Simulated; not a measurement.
# NiSe2: one candidate structure, part 3 of 3

Aim: relax NiSe2 from this start, tetragonal zirconia type (P4_2/nmc, No. 137), and see where it ends.

DFT PBE, scalar-relativistic, plane waves, PAW.

**4. Changed: ecutwfc 40.4 Ry, preconditioner kerker_dos**

Contents of input.yaml:

```yaml
crystal:
  lattice:
    - [4.2591928412, 0.0, 0.0]
    - [0.0, 4.2591928412, 0.0]
    - [0.0, 0.0, 6.0550175058]
  atoms:
    - { symbol: Ni, position: [0.0, 0.0, 0.0] }
    - { symbol: Ni, position: [0.5, 0.5, 0.5] }
    - { symbol: Se, position: [0.0, 0.5, 0.2499032588] }
    - { symbol: Se, position: [0.0, 0.5, 0.7499032588] }
    - { symbol: Se, position: [0.5, 0.0, 0.2500967412] }
    - { symbol: Se, position: [0.5, 0.0, 0.7500967412] }
basis:
  ecutwfc: "40.4 Ry"
kpoints:
  mp_grid: { grid: [10, 10, 6] }
hamiltonian:
  xc: pbe
scf:
  occupations: { method: gaussian, width: 0.1 }
  mixing: { preconditioner: kerker_dos }
output:
  forces: true
  eigenvalues: true
  stress: true
```

The run is started by

```console
$ dft run input.yaml --threads 1 --pin off --max-ram 2560MiB --backend cpu --events-out ev --progress --plain --runs-dir out
```

Output:

```text
Warning: RAYON_NUM_THREADS=1 ignored (pool sized by the plan → 1); use --threads N
Engine: dft, x86_64-unknown-linux-gnu
Pseudopotentials: kind: paw
Pseudopotential: Ni, paw, valence charge 18, recommended cutoff 420 eV (normal), Ni.paw
Pseudopotential: Se, paw, valence charge 16, recommended cutoff 420 eV (normal), Se.paw
Functional definition: PBE
  parameter kappa = 0.804
  parameter beta = 0.06672455060314922
  exchange = pbe_x(kappa = kappa, mu = beta*pi^2/3)
  correlation = pbe_c(beta = beta)
Crystal: 6 atoms, lattice volume = 109.842 Å³
Basis set: ecut = 549.6700021689576 eV, 3243 PW (Γ), exchange–correlation on 72×72×96 points (8 copies of the dense FFT grid, shifted against one another)
Bands: 60, of which v1, the nominal top of the filled ones, is band 50 counted from 1 (49 counted from 0)
Symmetry: 16 space group operations
Space group: P42/nmc (ITA 137), of the structure as read, at distance tolerance 4.8e-5 Å
k-points: 84 of 600
Non-local potential: Ni, projectors of the file, l = 0: 3, l = 1: 2, l = 2: 3, l = 3: 1
Non-local potential: Se, projectors of the file, l = 0: 2, l = 1: 2, l = 2: 3, l = 3: 1
PAW form: soft (Blöchl's): semilocal exchange-correlation on the pseudo side does not see the compensation charge
PAW one-centre angular grid: Ni, 590 points (default); XC on 64 Gauss nodes
PAW one-centre angular grid: Se, 590 points (default); XC on 64 Gauss nodes
Initial density: superposition of atomic densities (neutral atoms: chi_scale 0, normalization atom), corrected by the library's trained network
Initial wavefunctions: pseudopotential atomic-orbital guess
Functional: x = pbe(κ = 0.804, μ = 0.2195149727645171), c = pbe(β = 0.06672455060314922)
SCF iter   1: F=—  HF=-33555.415237 eV  |F-HF|=—  |Δ(HF+E_count)|=         —  Δρ=5.67e-3  dr2=4.17e-2  ethr=1.77e-3  ⟨swp⟩=5.8  Hψ=17415  notcnv=0  defer=39
SCF iter   2: F=—  HF=-33555.414624 eV  |F-HF|=—  |Δ(HF+E_count)|=   6.12e-4  Δρ=6.79e-3  dr2=2.56e-2  ethr=4.17e-5  ⟨swp⟩=2.0  Hψ=10420  notcnv=0  defer=105
SCF iter   3: F=—  HF=-33555.411763 eV  |F-HF|=—  |Δ(HF+E_count)|=   2.86e-3  Δρ=1.76e-3  dr2=5.57e-3  ethr=2.56e-5  ⟨swp⟩=2.0  Hψ=5982  notcnv=0  defer=105
SCF iter   4: F=—  HF=-33555.411166 eV  |F-HF|=—  |Δ(HF+E_count)|=   5.97e-4  Δρ=1.44e-3  dr2=1.41e-3  ethr=5.57e-6  ⟨swp⟩=1.8  Hψ=6759  notcnv=0  defer=105
SCF iter   5: F=—  HF=-33555.411267 eV  |F-HF|=—  |Δ(HF+E_count)|=   1.01e-4  Δρ=9.20e-4  dr2=6.14e-4  ethr=1.41e-6  ⟨swp⟩=1.7  Hψ=5999  notcnv=0  defer=105
SCF iter   6: F=—  HF=-33555.411180 eV  |F-HF|=—  |Δ(HF+E_count)|=   8.73e-5  Δρ=3.20e-4  dr2=1.76e-4  ethr=6.14e-7  ⟨swp⟩=3.0  Hψ=8936  notcnv=0  defer=105
SCF iter   7: F=—  HF=-33555.411215 eV  |F-HF|=—  |Δ(HF+E_count)|=   3.55e-5  Δρ=4.15e-4  dr2=1.56e-4  ethr=1.76e-7  ⟨swp⟩=2.0  Hψ=5715  notcnv=0  defer=105
SCF iter   8: F=—  HF=-33555.411222 eV  |F-HF|=—  |Δ(HF+E_count)|=   7.25e-6  Δρ=1.50e-4  dr2=2.80e-5  ethr=1.56e-7  ⟨swp⟩=2.0  Hψ=5371  notcnv=0  defer=105
SCF iter   9: F=—  HF=-33555.411220 eV  |F-HF|=—  |Δ(HF+E_count)|=   2.53e-6  Δρ=4.43e-5  dr2=2.65e-6  ethr=2.80e-8  ⟨swp⟩=2.0  Hψ=5838  notcnv=0  defer=105
SCF iter  10: F=—  HF=-33555.411222 eV  |F-HF|=—  |Δ(HF+E_count)|=   1.95e-6  Δρ=1.29e-5  dr2=1.46e-7  ethr=2.65e-9  ⟨swp⟩=2.0  Hψ=7540  notcnv=0  defer=105
SCF iter  11: F=-33555.411222 eV  HF=-33555.411222 eV  |F-HF|=1.99e-8  |Δ(HF+E_count)|=   1.60e-7  Δρ=3.75e-6  dr2=1.18e-8  ethr=1.00e-10  ⟨swp⟩=8.5  Hψ=21290  notcnv=0
SCF 1 converged in 11 iterations: F = -33555.411222 eV  dr2 = 1.18e-8
SCF converged after 11 iterations
Free energy (F): -33555.411222 eV
Harris-Foulkes:  -33555.411222 eV  (|F-HF|=1.99e-8)
Internal energy: -33555.372352 eV  (E = F + TS)
E sigma→0 (E₀):  -33555.391787 eV
Entropy (-TS):   -0.038870 eV (-6.478 meV/atom)
Fermi energy:    12.171463 eV
--- Per-component energies (eV) ---
  E_band       = -2133.994300
  E_kinetic    = 1033.944647
  E_local      = -17360.247467  (includes V_loc(G=0)·N_el)
  E_nonlocal   = -1088.644318
  E_hartree    = 8047.393305
  E_xc         = -582.884193
  E_vxc        = -606.723226  (∫ρ·V_xc dr)
  E_paw        = -10921.638967  (= ΣΔE_a)
  E_vpaw       = -207.102346  (= ΣTr[D̂ρ^β])
  E_aug_tail   = -0.000484  (compensation charges beyond the density's cutoff)
  E_ewald      = -12683.294875
  E_smearing   = -0.038870  (= −TS)
  E_closure    = -0.000000  (closes the sum)
  Σ components = -33555.411222   (vs F -33555.411222, Δ=0.00e0)
--- Forces (eV/Å), atoms counted from 1 ---
  atom   1  Ni     0.00000000     0.00000000     0.00000000
  atom   2  Ni     0.00000000     0.00000000     0.00000000
  atom   3  Se     0.00000000     0.00000000     0.00086497
  atom   4  Se     0.00000000     0.00000000     0.00086497
  atom   5  Se     0.00000000     0.00000000    -0.00086497
  atom   6  Se     0.00000000     0.00000000    -0.00086497
  max |Σ_I F_I| component: 0.00e0 eV/Å
--- Stress (GPa, compression-positive) ---
       -0.012996       0.000000       0.000000
        0.000000      -0.012996       0.000000
        0.000000       0.000000      -0.011806
  P = ⅓ Tr σ = -0.0126 GPa (-0.126 kbar)
--- Band table (eV; the first three rows and the last of 84) ---
  k-point 0: bands = ["-91.1928", "-91.1928", "-51.6110", "-51.6110", "-51.6109", "-51.6109", "-51.6032", "-51.6030", "-36.6197", "-36.6194", "-36.6147", "-36.6146", "-36.6143", "-36.6107", "-36.6107", "-36.6085", "-36.6084", "-36.6083", "-36.6078", "-36.6078", "-36.6078", "-36.6078", "-36.6051", "-36.6051", "-36.6035", "-36.6016", "-36.6015", "-36.5972", "-3.8372", "-2.1875", "-0.7148", "0.8554", "4.5077", "6.5098", "6.5098", "7.0093", "7.0093", "7.0541", "9.6055", "9.6055", "10.0795", "10.1111", "10.1143", "10.3103", "10.6941", "11.5908", "11.7010", "11.7010", "11.9434", "11.9434", "11.9714", "13.9225", "13.9225", "13.9481", "14.0259", "15.6734", "15.7011", "15.7011", "15.9318", "19.3123"]
  k-point 1: bands = ["-91.1928", "-91.1928", "-51.6110", "-51.6110", "-51.6109", "-51.6109", "-51.6031", "-51.6030", "-36.6196", "-36.6194", "-36.6147", "-36.6143", "-36.6139", "-36.6105", "-36.6105", "-36.6085", "-36.6083", "-36.6080", "-36.6080", "-36.6076", "-36.6076", "-36.6076", "-36.6053", "-36.6053", "-36.6043", "-36.6016", "-36.6015", "-36.5979", "-3.7556", "-2.3459", "-0.6370", "0.7050", "4.8642", "6.5430", "6.5430", "6.9755", "6.9755", "7.3599", "9.6761", "9.6761", "9.8624", "10.1151", "10.1272", "10.2970", "10.5555", "11.0259", "11.2911", "11.2911", "12.0004", "12.2385", "12.2385", "13.5666", "13.7879", "13.7879", "14.0744", "15.4044", "16.1296", "16.1296", "16.4661", "19.1903"]
  k-point 2: bands = ["-91.1928", "-91.1928", "-51.6109", "-51.6109", "-51.6109", "-51.6109", "-51.6031", "-51.6030", "-36.6196", "-36.6194", "-36.6146", "-36.6144", "-36.6118", "-36.6099", "-36.6099", "-36.6085", "-36.6085", "-36.6085", "-36.6084", "-36.6071", "-36.6071", "-36.6063", "-36.6058", "-36.6058", "-36.6056", "-36.6016", "-36.6015", "-36.6000", "-3.5189", "-2.7246", "-0.4115", "0.3448", "5.8280", "6.6338", "6.6338", "6.8834", "6.8834", "8.1570", "8.7222", "9.8901", "9.8901", "10.0629", "10.1628", "10.2117", "10.2608", "10.5336", "10.7364", "10.7364", "12.1033", "12.6050", "12.6050", "12.8477", "13.4457", "13.4457", "14.2309", "14.9384", "17.2014", "17.2374", "17.2374", "18.5072"]
  k-point 83: bands = ["-91.1928", "-91.1928", "-51.6110", "-51.6110", "-51.6110", "-51.6110", "-51.6031", "-51.6031", "-36.6138", "-36.6138", "-36.6138", "-36.6138", "-36.6113", "-36.6113", "-36.6113", "-36.6113", "-36.6096", "-36.6096", "-36.6094", "-36.6094", "-36.6063", "-36.6063", "-36.6062", "-36.6062", "-36.6027", "-36.6027", "-36.6027", "-36.6027", "-1.5519", "-1.5519", "-1.5519", "-1.5519", "5.0129", "5.0129", "5.5724", "5.5724", "8.4994", "8.4994", "8.4994", "8.4994", "9.6403", "9.6403", "10.2747", "10.2747", "10.4744", "10.4744", "11.2166", "11.2166", "11.2166", "11.2166", "13.5518", "13.5518", "14.3648", "14.3648", "15.9649", "15.9649", "17.1002", "17.1002", "20.9148", "20.9148"]
```

Run time: 66 s. Hardware: 1 thread of AMD EPYC 7R43 (Zen 3), shared host; peak memory 0.82 GiB.

| run | ending | energy change | pressure (GPa) | gap (eV) | force (eV/Å) | cycles | time |
| --- | --- | --- | --- | --- | --- | --- | --- |
| step 3 | converged | 0 | 0.0 | 0.00 | 0.00 | - | 6 min |
| variant | converged | -1.2 meV/atom | 0.0 | 0.00 | 0.00 | 11 | 66 s |

Changing the cutoff and mixing moves the energy by -1.2 meV/atom. More plane waves (549.67 against 420 eV) lower the energy, so the reference carries about that much basis error.

**5. Results**

This closing draws on all 3 parts. Changes of volume or cell count from the first structure of part 1.

Formation energies count from the elements, computed with the same settings in runs not shown here.

| quantity | value |
| --- | --- |
| cell | a = 4.259 Å, b = 4.259 Å, c = 6.055 Å, α = 90.00°, β = 90.00°, γ = 90.00° |
| space group | I4/mmm (No. 139) |
| volume | 18.31 Å³/atom |
| gap on the mesh | none (metal) |
| formation energy from the elements | +0.062 eV/atom |

The structure ended in another space group than at the start: P4_2/nmc to I4/mmm. The formation energy of +0.06 eV/atom is positive, so the elements lie lower than this structure; another structure of the compound can lie lower. A spin-polarised run here lost its starting moments, which speaks against magnetism, though one start doesn't rule it out.
